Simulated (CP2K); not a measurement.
**BHBrOF (SMILES OB(F)Br) at PM6**

Aim: the vertical singlet–triplet gap of BHBrOF at PM6, from 2 runs. 

Program for the calculation: CP2K 2026.2.

2 further runs of the same task are left out: 2 that didn't finish.

## 1. Starting point

The species is BHBrOF (5 atoms), meant as a singlet with charge 0. As SMILES, `OB(F)Br`. The shape is that of a PBE0-D4/def2-TZVP optimisation. This is one conformer, not always the lowest.

Bond lengths: O1–B2 1.340 Å, B2–F3 1.314 Å, B2–Br4 1.930 Å, O1–H5 0.960 Å. Angles: O1–B2–F3 119.1°, O1–B2–Br4 122.4°, F3–B2–Br4 118.5°, B2–O1–H5 113.9°.

## 2. Energy and gradient at PM6

The input, molecule.xyz:

```xyz
5

O      0.569500     0.867200     0.320300
B      0.066600    -0.363700     0.155800
F      0.507600    -1.341700     0.914000
Br    -1.288700    -0.759000    -1.159600
H      0.194900     1.523600    -0.271900
```

The input, qs.inp:

```
&GLOBAL
   PROJECT qs
   RUN_TYPE ENERGY_FORCE
   PRINT_LEVEL MEDIUM
&END GLOBAL

&FORCE_EVAL
   METHOD Quickstep
   &DFT
      &QS
         METHOD PM6
         EPS_DEFAULT 1.0E-10
         &SE
            &COULOMB
               CUTOFF [angstrom] 50
               RC_RANGE [angstrom] 0
            &END COULOMB
            &EXCHANGE
               CUTOFF [angstrom] 50
               RC_RANGE [angstrom] 0
            &END EXCHANGE
         &END SE
      &END QS
      &POISSON
         PERIODIC NONE
         POISSON_SOLVER ANALYTIC
      &END POISSON
      &SCF
         SCF_GUESS ATOMIC
         EPS_SCF 1.0E-07
         MAX_SCF 40
         &OT
            MINIMIZER DIIS
            PRECONDITIONER FULL_ALL
         &END OT
         &OUTER_SCF
            EPS_SCF 1.0E-07
            MAX_SCF 5
         &END OUTER_SCF
      &END SCF
      &PRINT
         &MOMENTS
            PERIODIC F
            REFERENCE COM
            MAX_MOMENT 1
         &END MOMENTS
         &MO_CUBES
            NLUMO 5
            NHOMO -1
            WRITE_CUBE F
         &END MO_CUBES
         &HIRSHFELD OFF
         &END HIRSHFELD
      &END PRINT
   &END DFT
   &SUBSYS
      &CELL
         ABC 11.9 12.9 12.1
         PERIODIC NONE
      &END CELL
      &TOPOLOGY
         COORD_FILE_NAME molecule.xyz
         COORD_FILE_FORMAT XYZ
         &CENTER_COORDINATES
         &END CENTER_COORDINATES
      &END TOPOLOGY
   &END SUBSYS
   &PRINT
      &FORCES ON
      &END FORCES
   &END PRINT
&END FORCE_EVAL
```

On the command line:

```bash
$ OMP_NUM_THREADS=1 cp2k.psmp qs.inp > qs.out
```

Standard output:

```text
CP2K| version string:                                       CP2K version 2026.2
[...]
 GLOBAL| Method name                                                        CP2K
[...]
 GLOBAL| Run type                                                   ENERGY_FORCE
[...]
                             - Atoms:                                          5
[...]
                             - Spherical basis functions:                     22
[...]
 Number of electrons:                                                         24
[...]
     1 OT DIIS     0.15E+00    0.0     0.30963699       -36.0469105590 -3.60E+01
[...]
     6 OT DIIS     0.15E+00    0.0     0.00000003       -39.0881081899 -1.71E-12
  *** SCF run converged in     6 steps ***
  Core-core repulsion energy [eV]:                           1198.84711616316963
  Core Hamiltonian energy [eV]:                             -1758.62874395009158
  Two-electron integral energy [eV]:                        -1007.71977679222402
  Electronic energy [eV]:                                   -2262.48863234620330
  Total energy [eV]:                                        -1063.64151618303413
  Atomic reference energy [eV]:                              1055.73464225856628
  Heat of formation [kcal/mol]:                              -182.33685878250108
[...]
 SE_DIPOLE| Moment [Debye]          0.11189868      -1.98046710       0.70949674
 SE_DIPOLE| Derivative [a.u.]       0.00000000       0.00000000       0.00000000
 *** WARNING in qs_scf_post_se.F:140 :: Printing of MO cube files not ***
 *** implemented for Semi-Empirical method.                           ***
 ENERGY| Total FORCE_EVAL ( QS ) energy [hartree]            -39.088108189939092
 FORCES| Atomic forces [hartree/bohr]
 FORCES|   Atom     x               y               z               |f|
 FORCES|      1  4.50664567E-03  6.59702485E-03  2.79508516E-03   8.46422431E-03
 FORCES|      2 -8.71175455E-03 -1.57382581E-02 -4.52043491E-03   1.85478238E-02
 FORCES|      3  1.09225605E-02 -1.59564653E-04  1.16019435E-02   1.59352716E-02
 FORCES|      4 -1.07186214E-02 -1.49155621E-03 -1.08896317E-02   1.53524481E-02
 FORCES|      5  4.00116982E-03  1.07923542E-02  1.01303798E-03   1.15546750E-02
 FORCES| Sum     9.02056208E-17 -1.17961196E-15 -1.66533454E-16
 FORCES| Total atomic force                                       1.19471956E-15
[...]
```

It took 0.58 s on 1 thread of Arm Neoverse V1, shared host.

## 3. The triplet at the same level

molecule.xyz is that of step 2.

The input, run.inp:

```
&global
  project_name run
  run_type ENERGY_FORCE
  print_level MEDIUM
&end global

&force_eval
  method QS
  &dft
    multiplicity 3
    spin_polarized T
    &qs
      method PM6
      eps_default 1.0E-10
      &se
        &coulomb
          cutoff [angstrom] 50
          rc_range [angstrom] 0
        &end coulomb
        &exchange
          cutoff [angstrom] 50
          rc_range [angstrom] 0
        &end exchange
      &end se
    &end qs
    &poisson
      periodic NONE
      poisson_solver ANALYTIC
    &end poisson
    &scf
      scf_guess ATOMIC
      eps_scf 1.0E-07
      max_scf 40
      &ot
        minimizer DIIS
        preconditioner FULL_ALL
      &end ot
      &outer_scf
        eps_scf 1.0E-07
        max_scf 10
      &end outer_scf
    &end scf
    &print
      &moments
        periodic F
        reference COM
        max_moment 1
      &end moments
      &mo_cubes
        nlumo 3
        nhomo -1
        write_cube F
      &end mo_cubes
      &hirshfeld OFF
      &end hirshfeld
    &end print
  &end dft
  &subsys
    &cell
      abc 11.9 12.9 12.1
      periodic NONE
    &end cell
    &topology
      coord_file_name molecule.xyz
      coord_file_format XYZ
      &center_coordinates
      &end center_coordinates
    &end topology
  &end subsys
  ! extra output
  &print
    &forces ON
    &end forces
  &end print
&end force_eval
```

On the command line:

```bash
$ OMP_NUM_THREADS=1 cp2k.psmp -i run.inp -o run.out
```

Standard output:

```text
CP2K| version string:                                       CP2K version 2026.2
[...]
 GLOBAL| Method name                                                        CP2K
[...]
 GLOBAL| Run type                                                   ENERGY_FORCE
[...]
                             - Atoms:                                          5
[...]
                             - Spherical basis functions:                     22
[...]
 Number of electrons:                                                         13
[...]
     1 OT DIIS     0.15E+00    0.0     0.17105842       -35.7903425181 -3.58E+01
[...]
    29 OT DIIS     0.15E+00    0.0     0.00000009       -38.9646072301 -3.46E-11
  *** SCF run converged in    29 steps ***
  Core-core repulsion energy [eV]:                           1198.84711616316963
  Core Hamiltonian energy [eV]:                             -1740.90233908503205
  Two-electron integral energy [eV]:                        -1036.45132247491597
  Electronic energy [eV]:                                   -2259.12800032249015
  Total energy [eV]:                                        -1060.28088415932052
  Atomic reference energy [eV]:                              1055.73464225856628
  Heat of formation [kcal/mol]:                              -104.83883711408751
[...]
 SE_DIPOLE| Moment [Debye]          2.49972676      -1.18793091       2.99840191
 SE_DIPOLE| Derivative [a.u.]       0.00000000       0.00000000       0.00000000
 *** WARNING in qs_scf_post_se.F:140 :: Printing of MO cube files not ***
 *** implemented for Semi-Empirical method.                           ***
 ENERGY| Total FORCE_EVAL ( QS ) energy [hartree]            -38.964607230141382
 FORCES| Atomic forces [hartree/bohr]
 FORCES|   Atom     x               y               z               |f|
 FORCES|      1  1.06590369E-02  1.73936924E-02  6.07789384E-03   2.12860611E-02
 FORCES|      2 -3.25914678E-03 -1.08273209E-02 -2.17177663E-04   1.13092918E-02
 FORCES|      3  1.47106539E-02 -3.02562922E-03  1.64628183E-02   2.22841235E-02
 FORCES|      4 -2.71792396E-02 -8.14534496E-03 -2.63131518E-02   3.86967656E-02
 FORCES|      5  5.06869556E-03  4.60460266E-03  3.98961724E-03   7.92534454E-03
 FORCES| Sum    -1.94289029E-16  1.38777878E-17 -3.33066907E-16
 FORCES| Total atomic force                                       3.85842435E-16
[...]
```

Run time: 1.3 s. Hardware: 1 thread of Arm Neoverse V1, shared host.

## 4. What came out

At PM6:

```
                                          quantity            value
                             singlet: total energy     -39.08811 Eh
                            singlet: dipole moment           2.11 D
singlet: heat of formation at this unrelaxed shape  -182.3 kcal/mol
                 singlet: largest force on an atom       0.954 eV/Å
                             triplet: total energy     -38.96461 Eh
                            triplet: dipole moment           4.08 D
triplet: heat of formation at this unrelaxed shape  -104.8 kcal/mol
                 triplet: largest force on an atom       1.990 eV/Å
  vertical energy of the triplet above the singlet         3.361 eV
```

What this shows: At this shape the triplet lies 3.36 eV (77 kcal/mol) above the singlet. The largest force (singlet) is 0.95 eV/Å: the shape isn't a stationary point for this species at this level.
